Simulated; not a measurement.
# Na3Y: a trial structure relaxed, part 2 of 2

Where does Na3Y go from the start given, BiF3 (D0_3) type (Fm-3m, No. 225)?

DFT PBE, scalar-relativistic, plane waves, PAW. Earlier steps stand in the parts before.

## 4. Full relaxation (candidate A)

Input file input.yaml:

```yaml
crystal:
  lattice:
    - [0.0, 4.0683057775, 4.0683057775]
    - [4.0683057775, 0.0, 4.0683057775]
    - [4.0683057775, 4.0683057775, 0.0]
  atoms:
    - { symbol: Na, position: [0.5, 0.5, 0.5] }
    - { symbol: Na, position: [0.25, 0.25, 0.25] }
    - { symbol: Na, position: [0.75, 0.75, 0.75] }
    - { symbol: "Y", position: [0.0, 0.0, 0.0] }
basis:
  ecutwfc: 420
kpoints:
  mp_grid: { grid: [10, 10, 10] }
hamiltonian:
  xc: pbe
scf:
  occupations: { method: gaussian, width: 0.1 }
output:
  forces: true
  stress: true
  eigenvalues: true
relax:
  adjacent_minimum: "off"
  f_tol: 0.01
  max_steps: 80
  cell: { stress_tol: 0.05 }
```

The run is started by

```console
dft run input.yaml --threads 1 --pin off --max-ram 2560MiB --backend cpu --events-out ev --progress --plain --runs-dir out
```

Log:

```text
Warning: RAYON_NUM_THREADS=1 ignored (pool sized by the plan → 1); use --threads N
Engine: dft, x86_64-unknown-linux-gnu
Pseudopotentials: kind: paw
Pseudopotential: Na, paw, valence charge 9, recommended cutoff 420 eV (normal), Na.paw
Pseudopotential: Y, paw, valence charge 11, recommended cutoff 420 eV (normal), Y.paw
Functional definition: PBE
  parameter kappa = 0.804
  parameter beta = 0.06672455060314922
  exchange = pbe_x(kappa = kappa, mu = beta*pi^2/3)
  correlation = pbe_c(beta = beta)
Crystal: 4 atoms, lattice volume = 134.670 Å³
Basis set: ecut = 420 eV, 2685 PW (Γ), exchange–correlation on 80×80×80 points (8 copies of the dense FFT grid, shifted against one another)
Bands: 23, of which v1, the nominal top of the filled ones, is band 19 counted from 1 (18 counted from 0)
Symmetry: 48 space group operations
Space group: Fm-3m (ITA 225), of the structure as read, at distance tolerance 5.1e-5 Å
k-points: 47 of 1000
Non-local potential: Na, projectors of the file, l = 0: 3, l = 1: 2, l = 2: 1
Non-local potential: Y, projectors of the file, l = 0: 3, l = 1: 2, l = 2: 2, l = 3: 1
PAW form: soft (Blöchl's): semilocal exchange-correlation on the pseudo side does not see the compensation charge
PAW one-centre angular grid: Na, 110 points (default); XC on 64 Gauss nodes
PAW one-centre angular grid: Y, 590 points (default); XC on 64 Gauss nodes
Initial density: superposition of atomic densities (neutral atoms: chi_scale 0, normalization atom), corrected by the library's trained network
Initial wavefunctions: pseudopotential atomic-orbital guess
Functional: x = pbe(κ = 0.804, μ = 0.2195149727645171), c = pbe(β = 0.06672455060314922)
SCF iter   1: F=—  HF=-8306.396752 eV  |F-HF|=—  |Δ(HF+E_count)|=         —  Δρ=1.16e-3  dr2=2.10e-3  ethr=1.77e-3  ⟨swp⟩=4.9  Hψ=3963  notcnv=0
preconditioner: auto → Kerker (q_TF=auto, 2.210 Å⁻¹)  [metal: Δε(μ)=0.022 eV  Ē_g=1.975 eV  σ=0.100 eV  W_gap=0.12  n_scr=26 (ndim 8)  ℏωp=7.8 eV  f_vac=0.000  D(μ)=4.26/eV (n_scr^D=26)]
SCF iter   2: F=—  HF=-8306.397440 eV  |F-HF|=—  |Δ(HF+E_count)|=   6.88e-4  Δρ=7.48e-4  dr2=1.11e-3  ethr=5.53e-6  ⟨swp⟩=2.2  Hψ=2363  notcnv=0
SCF iter   3: F=—  HF=-8306.397744 eV  |F-HF|=—  |Δ(HF+E_count)|=   3.04e-4  Δρ=2.02e-4  dr2=1.69e-4  ethr=2.93e-6  ⟨swp⟩=2.0  Hψ=1218  notcnv=0
SCF iter   4: F=—  HF=-8306.397686 eV  |F-HF|=—  |Δ(HF+E_count)|=   5.77e-5  Δρ=1.04e-4  dr2=2.50e-5  ethr=4.44e-7  ⟨swp⟩=2.1  Hψ=1276  notcnv=0
SCF iter   5: F=—  HF=-8306.397672 eV  |F-HF|=—  |Δ(HF+E_count)|=   1.41e-5  Δρ=4.98e-5  dr2=3.65e-6  ethr=6.58e-8  ⟨swp⟩=2.0  Hψ=1965  notcnv=0
SCF iter   6: F=—  HF=-8306.397672 eV  |F-HF|=—  |Δ(HF+E_count)|=   6.26e-7  Δρ=1.45e-5  dr2=2.71e-7  ethr=9.61e-9  ⟨swp⟩=2.0  Hψ=1971  notcnv=0
SCF iter   7: F=-8306.397672 eV  HF=-8306.397672 eV  |F-HF|=5.93e-10  |Δ(HF+E_count)|=   5.91e-8  Δρ=4.04e-6  dr2=1.87e-8  ethr=2.63e-10  ⟨swp⟩=4.5  Hψ=3228  notcnv=0
SCF 1 converged in 7 iterations: F = -8306.397672 eV  dr2 = 1.87e-8
relax step   1: F+E_penalty+E_count = -8306.39767180 eV  Δ(F+E_penalty+E_count) = +0.000e0 eV  max|allowed force component| = 2.349e-19 eV/Å  Δτ_max = 0.0000 Å  P = +0.375 GPa  Ω = 134.670 Å³  (7 SCF iters, dr2 threshold 1.00e-7 eV, accepted)
Crystal: 4 atoms, lattice volume = 136.040 Å³
Initial density: handed on by an earlier stage of this run
Initial wavefunctions: those handed on with the density
iter 1 solved again at ethr=3.28e-8 eV; its pass at ethr=3.10e-3 eV (dr2=1.25e-5 eV) is discarded
SCF iter   1: F=—  HF=-8306.400240 eV  |F-HF|=—  |Δ(HF+E_count)|=         —  Δρ=7.32e-5  dr2=9.94e-6  ethr=3.28e-8  ⟨swp⟩=3.0  Hψ=6274  notcnv=0
preconditioner: auto → Kerker (q_TF=auto, 2.206 Å⁻¹)  [metal: Δε(μ)=0.013 eV  Ē_g=1.967 eV  σ=0.100 eV  W_gap=0.07  n_scr=26 (ndim 8)  ℏωp=7.8 eV  f_vac=0.000  D(μ)=4.24/eV (n_scr^D=26)]
SCF iter   2: F=—  HF=-8306.400239 eV  |F-HF|=—  |Δ(HF+E_count)|=   1.20e-6  Δρ=4.82e-5  dr2=4.91e-6  ethr=2.62e-8  ⟨swp⟩=1.0  Hψ=1081  notcnv=0
SCF iter   3: F=-8306.400240 eV  HF=-8306.400240 eV  |F-HF|=1.21e-7  |Δ(HF+E_count)|=   1.13e-6  Δρ=9.40e-6  dr2=2.94e-7  ethr=9.27e-10  ⟨swp⟩=3.0  Hψ=3838  notcnv=0
SCF 2 converged in 3 iterations: F = -8306.400240 eV  dr2 = 2.94e-7
relax step   2: F+E_penalty+E_count = -8306.40023993 eV  Δ(F+E_penalty+E_count) = -2.568e-3 eV  max|allowed force component| = 3.289e-18 eV/Å  Δτ_max = 0.0000 Å  P = +0.230 GPa  Ω = 136.040 Å³  energy of the carried Pulay correction = -1.868e-5 eV  (3 SCF iters, dr2 threshold 3.52e-7 eV, accepted)
Crystal: 4 atoms, lattice volume = 138.277 Å³
Basis set: ecut = 420 eV, 2733 PW (Γ), exchange–correlation on 80×80×80 points (8 copies of the dense FFT grid, shifted against one another)
iter 1 solved again at ethr=9.94e-8 eV; its pass at ethr=3.10e-3 eV (dr2=3.78e-5 eV) is discarded
SCF iter   1: F=—  HF=-8306.401852 eV  |F-HF|=—  |Δ(HF+E_count)|=         —  Δρ=1.21e-4  dr2=3.35e-5  ethr=9.94e-8  ⟨swp⟩=3.0  Hψ=6264  notcnv=0
preconditioner: auto → Kerker (q_TF=auto, 2.200 Å⁻¹)  [metal: Δε(μ)=0.012 eV  Ē_g=1.940 eV  σ=0.100 eV  W_gap=0.07  n_scr=26 (ndim 8)  ℏωp=7.7 eV  f_vac=0.000  D(μ)=4.26/eV (n_scr^D=26)]
SCF iter   2: F=—  HF=-8306.401855 eV  |F-HF|=—  |Δ(HF+E_count)|=   2.69e-6  Δρ=8.11e-5  dr2=1.66e-5  ethr=8.82e-8  ⟨swp⟩=1.0  Hψ=1081  notcnv=0
SCF iter   3: F=—  HF=-8306.401858 eV  |F-HF|=—  |Δ(HF+E_count)|=   2.87e-6  Δρ=1.63e-5  dr2=9.87e-7  ethr=4.37e-8  ⟨swp⟩=2.0  Hψ=1219  notcnv=0
SCF iter   4: F=-8306.401857 eV  HF=-8306.401857 eV  |F-HF|=5.93e-8  |Δ(HF+E_count)|=   1.30e-7  Δρ=5.84e-6  dr2=9.25e-8  ethr=3.49e-10  ⟨swp⟩=2.5  Hψ=3995  notcnv=0
SCF 3 converged in 4 iterations: F = -8306.401857 eV  dr2 = 9.25e-8
relax step   3: F+E_penalty+E_count = -8306.40185731 eV  Δ(F+E_penalty+E_count) = -1.617e-3 eV  max|allowed force component| = 2.132e-18 eV/Å  Δτ_max = 0.0000 Å  P = +0.008 GPa  Ω = 138.277 Å³  energy of the carried Pulay correction = -4.877e-5 eV  (4 SCF iters, dr2 threshold 1.33e-7 eV, accepted)
Initial wavefunctions: pseudopotential atomic-orbital guess (no wavefunctions were taken with the density)
iter 1 solved again at ethr=9.87e-9 eV; its pass at ethr=3.10e-3 eV (dr2=3.75e-6 eV) is discarded
SCF iter   1: F=—  HF=-8306.400681 eV  |F-HF|=—  |Δ(HF+E_count)|=         —  Δρ=3.00e-4  dr2=2.68e-6  ethr=9.87e-9  ⟨swp⟩=4.0  Hψ=7695  notcnv=0
preconditioner: auto → Kerker (q_TF=auto, 2.200 Å⁻¹)  [metal: Δε(μ)=0.012 eV  Ē_g=1.941 eV  σ=0.100 eV  W_gap=0.07  n_scr=26 (ndim 8)  ℏωp=7.7 eV  f_vac=0.000  D(μ)=4.26/eV (n_scr^D=26)]
SCF iter   2: F=—  HF=-8306.401600 eV  |F-HF|=—  |Δ(HF+E_count)|=   9.19e-4  Δρ=1.51e-4  dr2=7.07e-7  ethr=7.05e-9  ⟨swp⟩=3.0  Hψ=1948  notcnv=0
SCF iter   3: F=—  HF=-8306.401895 eV  |F-HF|=—  |Δ(HF+E_count)|=   2.95e-4  Δρ=3.13e-6  dr2=4.58e-8  ethr=1.86e-9  ⟨swp⟩=2.0  Hψ=1940  notcnv=0
SCF iter   4: F=—  HF=-8306.401895 eV  |F-HF|=—  |Δ(HF+E_count)|=   7.61e-9  Δρ=1.87e-6  dr2=1.96e-8  ethr=1.21e-10  ⟨swp⟩=1.8  Hψ=1152  notcnv=0
SCF iter   5: F=—  HF=-8306.401895 eV  |F-HF|=—  |Δ(HF+E_count)|=   5.59e-9  Δρ=6.69e-7  dr2=1.25e-9  ethr=5.16e-11  ⟨swp⟩=2.0  Hψ=1245  notcnv=0
SCF iter   6: F=—  HF=-8306.401895 eV  |F-HF|=—  |Δ(HF+E_count)|=  1.02e-10  Δρ=2.98e-7  dr2=2.08e-10  ethr=3.29e-12  ⟨swp⟩=3.0  Hψ=2034  notcnv=0
SCF iter   7: F=—  HF=-8306.401895 eV  |F-HF|=—  |Δ(HF+E_count)|=  9.28e-11  Δρ=1.13e-7  dr2=6.09e-11  ethr=1.00e-12  ⟨swp⟩=4.9  Hψ=4040  notcnv=0
SCF iter   8: F=-8306.401895 eV  HF=-8306.401895 eV  |F-HF|=1.82e-12  |Δ(HF+E_count)|=  1.27e-11  Δρ=3.23e-8  dr2=6.00e-12  ethr=1.00e-12  ⟨swp⟩=3.9  Hψ=3177  notcnv=0
SCF 4 converged in 8 iterations: F = -8306.401895 eV  dr2 = 6.00e-12
relax step   4: F+E_penalty+E_count = -8306.40189495 eV  Δ(F+E_penalty+E_count) = -3.764e-5 eV  max|allowed force component| = 2.132e-18 eV/Å  Δτ_max = 0.0000 Å  P = +0.007 GPa  Ω = 138.277 Å³  stress off target by 7.41e-3 GPa  SCF on the basis re-selected at this cell (its energy is not comparable with the rows above)  (8 SCF iters)
basis re-selected at this cell: Δ(F+E_penalty+E_count) = -3.764e-5 eV, ΔP = -0.001 GPa vs the last step (what re-selecting the basis moved, of the pressure what is left beyond the Pulay correction that the steps carried, after the strain that the cell walked since its last selection, with what the two solves' SCF thresholds leave and, on support functions, any second-order correction that the steps lacked; it is no measure of the basis error at this ecutwfc). This SCF's stress stands 7.41e-3 GPa from its target on what of the cell is left free (relax.cell.stress_tol is 5.00e-2 GPa) and its largest allowed force component is 2.13e-18 eV/Å (relax.f_tol is 1.00e-2 eV/Å): within both
SCF converged after 8 iterations
Free energy (F): -8306.401895 eV
Harris-Foulkes:  -8306.401895 eV  (|F-HF|=1.82e-12)
Internal energy: -8306.380610 eV  (E = F + TS)
E sigma→0 (E₀):  -8306.391252 eV
Entropy (-TS):   -0.021285 eV (-5.321 meV/atom)
Fermi energy:    3.670224 eV
--- Per-component energies (eV) ---
  E_band       = -851.169233
  E_kinetic    = 662.392264
  E_local      = -4905.935595  (includes V_loc(G=0)·N_el)
  E_nonlocal   = 395.988203
  E_hartree    = 1756.633433
  E_xc         = -286.452385
  E_vxc        = -344.268429  (∫ρ·V_xc dr)
  E_paw        = -3614.687074  (= ΣΔE_a)
  E_vpaw       = -172.612444  (= ΣTr[D̂ρ^β])
  E_aug_tail   = -0.000083  (compensation charges beyond the density's cutoff)
  E_ewald      = -2314.319372
  E_smearing   = -0.021285  (= −TS)
  E_closure    = -0.000000  (closes the sum)
  Σ components = -8306.401895   (vs F -8306.401895, Δ=0.00e0)
--- Forces (eV/Å), atoms counted from 1 ---
  atom   1  Na     0.00000000    -0.00000000    -0.00000000
  atom   2  Na     0.00000000     0.00000000     0.00000000
  atom   3  Na    -0.00000000    -0.00000000    -0.00000000
  atom   4  Y     -0.00000000    -0.00000000    -0.00000000
  max |Σ_I F_I| component: 2.89e-19 eV/Å
--- Stress (GPa, compression-positive) ---
        0.007414       0.000000       0.000000
        0.000000       0.007414       0.000000
        0.000000       0.000000       0.007414
  P = ⅓ Tr σ = 0.0074 GPa (0.074 kbar)
--- Band table (eV; the first three rows and the last of 47) ---
  k-point 0: bands = ["-48.6674", "-48.5792", "-48.5787", "-40.6220", "-20.5929", "-20.5929", "-20.5929", "-20.5723", "-20.5723", "-20.5723", "-20.5113", "-20.5113", "-20.5113", "-20.4830", "-20.4830", "-20.4830", "-0.0926", "3.8609", "3.8609", "3.8609", "4.3955", "4.3955", "6.4627"]
  k-point 1: bands = ["-48.6674", "-48.5792", "-48.5788", "-40.6220", "-20.5934", "-20.5929", "-20.5929", "-20.5730", "-20.5730", "-20.5718", "-20.5107", "-20.5107", "-20.5095", "-20.4849", "-20.4828", "-20.4828", "-0.0186", "3.7724", "3.8838", "3.8838", "4.3678", "4.3678", "6.0460"]
  k-point 2: bands = ["-48.6674", "-48.5791", "-48.5788", "-40.6220", "-20.5948", "-20.5930", "-20.5930", "-20.5749", "-20.5749", "-20.5701", "-20.5092", "-20.5092", "-20.5065", "-20.4888", "-20.4824", "-20.4824", "0.2008", "3.4990", "3.9168", "3.9168", "4.3474", "4.3474", "5.3369"]
  k-point 46: bands = ["-48.6674", "-48.5790", "-48.5790", "-40.6220", "-20.6029", "-20.5988", "-20.5972", "-20.5845", "-20.5665", "-20.5606", "-20.5093", "-20.5041", "-20.5039", "-20.4921", "-20.4841", "-20.4775", "2.3020", "2.6651", "2.8061", "2.8712", "4.5432", "4.6646", "4.7642"]
--- Relaxed structure (3 steps of the walk, 3 accepted, 1 SCFs on fresh bases) ---
  F+E_penalty+E_count = -8306.40189495 eV   max|allowed force component| = 2.132e-18 eV/Å   (the final SCF, on the basis selected at the relaxed cell)
  cell:  # Å, volume = 138.2770 Å³
    - [-5.09537203289559e-35, 4.104308753120443, 4.104308753120443]
    - [4.104308753120443, 2.6909933548729836e-34, 4.104308753120443]
    - [4.104308753120443, 4.104308753120443, 2.436224753228204e-34]
  atoms:
    - { symbol: Na, position: [0.5, 0.5, 0.5] }
    - { symbol: Na, position: [0.25, 0.25, 0.25] }
    - { symbol: Na, position: [0.7499999999999999, 0.7499999999999999, 0.7499999999999999] }
    - { symbol: Y, position: [-2.1543331202397491e-35, 1.2513007822851761e-35, 3.3902237943687044e-36] }
```

Run time: 13 s. Hardware: 1 thread of INTEL XEON PLATINUM 8581C at 2.30GHz (Emerald Rapids), shared host; peak memory 0.52 GiB.

Relaxation path:

| step | energy from step 1 (eV/cell) | largest force component (eV/Å) | pressure (GPa) | volume (Å³) |
| --- | --- | --- | --- | --- |
| 1 | 0.0000 | 0.0000 | 0.38 | 134.67 |
| 2 | -0.0026 | 0.0000 | 0.23 | 136.04 |
| 3 | -0.0042 | 0.0000 | 0.01 | 138.28 |
| 4 | -0.0042 | 0.0000 | 0.01 | 138.28 |

Step 1 is the start. Step 4 repeats the geometry before it on a plane-wave basis chosen anew for that cell, so its energy need not be comparable with the rows above.

Lengths and angles in the start's conventional setting:

|  | before | after | change |
| --- | --- | --- | --- |
| a (Å) | 8.137 | 8.209 | +0.9 % |
| b (Å) | 8.137 | 8.209 | +0.9 % |
| c (Å) | 8.137 | 8.209 | +0.9 % |
| volume (Å³/atom) | 33.67 | 34.57 | +2.7 % |
| shortest distance (Å) | 3.523 | 3.554 | +0.9 % |
| space group (0.01 Å) | Fm-3m | Fm-3m | same |

Forces and stress were held to the start's 48 operations: a distortion of lower symmetry was not tested.

## 5. Changing settings: dispersion d4, occupations.method cold, occupations.width 0.005

Input file input.yaml:

```yaml
crystal:
  lattice:
    - [0.0, 4.1043087531, 4.1043087531]
    - [4.1043087531, 0.0, 4.1043087531]
    - [4.1043087531, 4.1043087531, 0.0]
  atoms:
    - { symbol: Na, position: [0.5, 0.5, 0.5] }
    - { symbol: Na, position: [0.25, 0.25, 0.25] }
    - { symbol: Na, position: [0.75, 0.75, 0.75] }
    - { symbol: "Y", position: [0.0, 0.0, 0.0] }
basis:
  ecutwfc: 420
kpoints:
  mp_grid: { grid: [10, 10, 10] }
hamiltonian:
  xc: pbe
  dispersion: d4
scf:
  occupations: { method: cold, width: 0.005 }
output:
  forces: true
  eigenvalues: true
  stress: true
```

The run is started by

```console
dft run input.yaml --threads 1 --pin off --max-ram 2560MiB --backend cpu --events-out ev --progress --plain --runs-dir out
```

Log:

```text
Warning: RAYON_NUM_THREADS=1 ignored (pool sized by the plan → 1); use --threads N
[... 9 set-up lines as earlier in the session ...]
Crystal: 4 atoms, lattice volume = 138.277 Å³
Basis set: ecut = 420 eV, 2733 PW (Γ), exchange–correlation on 80×80×80 points (8 copies of the dense FFT grid, shifted against one another)
Bands: 23, of which v1, the nominal top of the filled ones, is band 19 counted from 1 (18 counted from 0)
[... 1 set-up line as earlier in the session ...]
Space group: Fm-3m (ITA 225), of the structure as read, at distance tolerance 5.2e-5 Å
k-points: 47 of 1000
[... 8 set-up lines as earlier in the session ...]
SCF iter   1: F=—  HF=-8306.566016 eV  |F-HF|=—  |Δ(HF+E_count)|=         —  Δρ=1.12e-3  dr2=2.25e-3  ethr=1.77e-3  ⟨swp⟩=5.3  Hψ=4053  notcnv=0
preconditioner: auto → Resta (q_TF=auto, 2.200 Å⁻¹)  ε∞=17.2  [insulator: Δε(μ)=0.014 eV  Ē_g=1.923 eV  σ=0.005 eV  W_gap=0.83  n_scr=26 (ndim 8)  ℏωp=7.7 eV  f_vac=0.000  D(μ)=12.34/eV (n_scr^D=168)  ε∞_Penn≈17.2]
SCF iter   2: F=—  HF=-8306.566814 eV  |F-HF|=—  |Δ(HF+E_count)|=   7.98e-4  S|Δr|=    0.00e0  Δρ=7.49e-4  dr2=1.30e-3  ethr=5.92e-6  ⟨swp⟩=2.7  Hψ=2635  notcnv=0  defer=17
SCF iter   3: F=—  HF=-8306.567053 eV  |F-HF|=—  |Δ(HF+E_count)|=   2.39e-4  S|Δr|=    0.00e0  Δρ=1.76e-4  dr2=1.12e-4  ethr=3.41e-6  ⟨swp⟩=2.0  Hψ=1377  notcnv=0  defer=17
SCF iter   4: F=—  HF=-8306.567007 eV  |F-HF|=—  |Δ(HF+E_count)|=   4.55e-5  S|Δr|=    0.00e0  Δρ=7.90e-5  dr2=1.48e-5  ethr=2.95e-7  ⟨swp⟩=2.6  Hψ=1543  notcnv=0  defer=17
SCF iter   5: F=—  HF=-8306.567006 eV  |F-HF|=—  |Δ(HF+E_count)|=   1.87e-6  S|Δr|=    0.00e0  Δρ=3.14e-5  dr2=1.35e-6  ethr=3.90e-8  ⟨swp⟩=2.0  Hψ=1945  notcnv=0  defer=17
SCF iter   6: F=-8306.567006 eV  HF=-8306.567006 eV  |F-HF|=1.99e-8  |Δ(HF+E_count)|=   2.95e-8  S|Δr|=    0.00e0  Δρ=7.28e-6  dr2=7.60e-8  ethr=2.63e-10  ⟨swp⟩=4.3  Hψ=4451  notcnv=0
SCF 1 converged in 6 iterations: F = -8306.567006 eV  dr2 = 7.60e-8
SCF converged after 6 iterations
Stability not checked: this state was not tested for a lower state beside it, because cold or Methfessel-Paxton smearing, or corrected tetrahedra, fill the levels in a way that the test cannot read (fill_not_monotonic; see scf.lower_state_search)
Free energy (F): -8306.567006 eV
Harris-Foulkes:  -8306.567006 eV  (|F-HF|=1.99e-8)
Internal energy: -8306.566985 eV  (E = F + TS)
E sigma→0 (E₀):  -8306.566999 eV
Entropy (-TS):   -0.000020 eV (-0.005 meV/atom)
Fermi energy:    3.678569 eV
--- Per-component energies (eV) ---
  E_band       = -851.270103
  E_kinetic    = 662.308789
  E_local      = -4905.769011  (includes V_loc(G=0)·N_el)
  E_nonlocal   = 395.984697
  E_hartree    = 1756.533450
  E_xc         = -286.444966
  E_vxc        = -344.256948  (∫ρ·V_xc dr)
  E_paw        = -3614.683959  (= ΣΔE_a)
  E_vpaw       = -172.613167  (= ΣTr[D̂ρ^β])
  E_aug_tail   = -0.000083  (compensation charges beyond the density's cutoff)
  E_ewald      = -2314.319372
  E_disp       = -0.176531  (pairwise vdW)
  E_smearing   = -0.000020  (= −TS)
  E_closure    = -0.000000  (closes the sum)
  Σ components = -8306.567006   (vs F -8306.567006, Δ=0.00e0)
--- Forces (eV/Å), atoms counted from 1 ---
  atom   1  Na     0.00000000    -0.00000000    -0.00000000
  atom   2  Na     0.00000000     0.00000000     0.00000000
  atom   3  Na    -0.00000000     0.00000000    -0.00000000
  atom   4  Y     -0.00000000     0.00000000     0.00000000
  max |Σ_I F_I| component: 1.45e-19 eV/Å
--- Stress (GPa, compression-positive) ---
       -0.178417      -0.000000      -0.000000
        0.000000      -0.178417      -0.000000
       -0.000000      -0.000000      -0.178417
  P = ⅓ Tr σ = -0.1784 GPa (-1.784 kbar)
--- Band table (eV; the first three rows and the last of 47) ---
  k-point 0: bands = ["-48.6691", "-48.5748", "-48.5743", "-40.6400", "-20.5955", "-20.5955", "-20.5955", "-20.5838", "-20.5838", "-20.5838", "-20.5069", "-20.5069", "-20.5069", "-20.4826", "-20.4826", "-20.4826", "-0.0936", "3.8544", "3.8544", "3.8544", "4.3883", "4.3883", "6.4611"]
  k-point 1: bands = ["-48.6691", "-48.5748", "-48.5743", "-40.6400", "-20.5964", "-20.5955", "-20.5955", "-20.5844", "-20.5844", "-20.5829", "-20.5063", "-20.5063", "-20.5052", "-20.4845", "-20.4826", "-20.4826", "-0.0196", "3.7664", "3.8772", "3.8772", "4.3608", "4.3608", "6.0433"]
  k-point 2: bands = ["-48.6691", "-48.5747", "-48.5744", "-40.6400", "-20.5983", "-20.5955", "-20.5955", "-20.5862", "-20.5862", "-20.5806", "-20.5049", "-20.5049", "-20.5022", "-20.4884", "-20.4823", "-20.4823", "0.1998", "3.4946", "3.9103", "3.9103", "4.3405", "4.3405", "5.3322"]
  k-point 46: bands = ["-48.6691", "-48.5746", "-48.5745", "-40.6400", "-20.6081", "-20.6033", "-20.6026", "-20.5913", "-20.5750", "-20.5712", "-20.5052", "-20.4997", "-20.4995", "-20.4909", "-20.4843", "-20.4788", "2.2995", "2.6643", "2.8040", "2.8693", "4.5359", "4.6591", "4.7560"]
```

Wall time 3 s (1 thread of INTEL XEON PLATINUM 8581C at 2.30GHz (Emerald Rapids), shared host); peak memory 0.49 GiB.

| run | ending | energy change | pressure (GPa) | gap (eV) | force (eV/Å) | cycles | time |
| --- | --- | --- | --- | --- | --- | --- | --- |
| step 4 | converged | 0 | 0.0 | 0.00 | 0.00 | - | 13 s |
| variant | converged | -43.9 meV/atom (σ→0) (offset of the dispersion model) | -0.2 | 0.00 | 0.00 | 6 | 3 s |

Changing the dispersion term and smearing moves the energy by -43.9 meV/atom (σ→0 values).

## 6. Results

What follows sums up all 2 parts.

Formation energies count from the elements, computed with the same settings in runs not shown here.

Rows marked E are candidates relaxed earlier by the same steps.

```
candidate                               start  space group at the end  atoms  volume (Å³/atom)  energy above the lowest (meV/atom)  gap on the mesh (eV)  formation energy (eV/atom)
       E1  Cu3Au (L1_2) type (Pm-3m, No. 221)                   Pm-3m      4             34.39                                 0.0                  0.00                      +0.350
        A   BiF3 (D0_3) type (Fm-3m, No. 225)                   Fm-3m      4             34.57                                31.3                  0.00                      +0.381
```

**Reading.** The lowest is E1, in Pm-3m; A follows 31 meV/atom higher. The ranking holds among these candidates alone. The lowest formation energy here, +0.35 eV/atom, is positive, so the elements lie lower than the structures tried; another structure of the compound can lie lower.
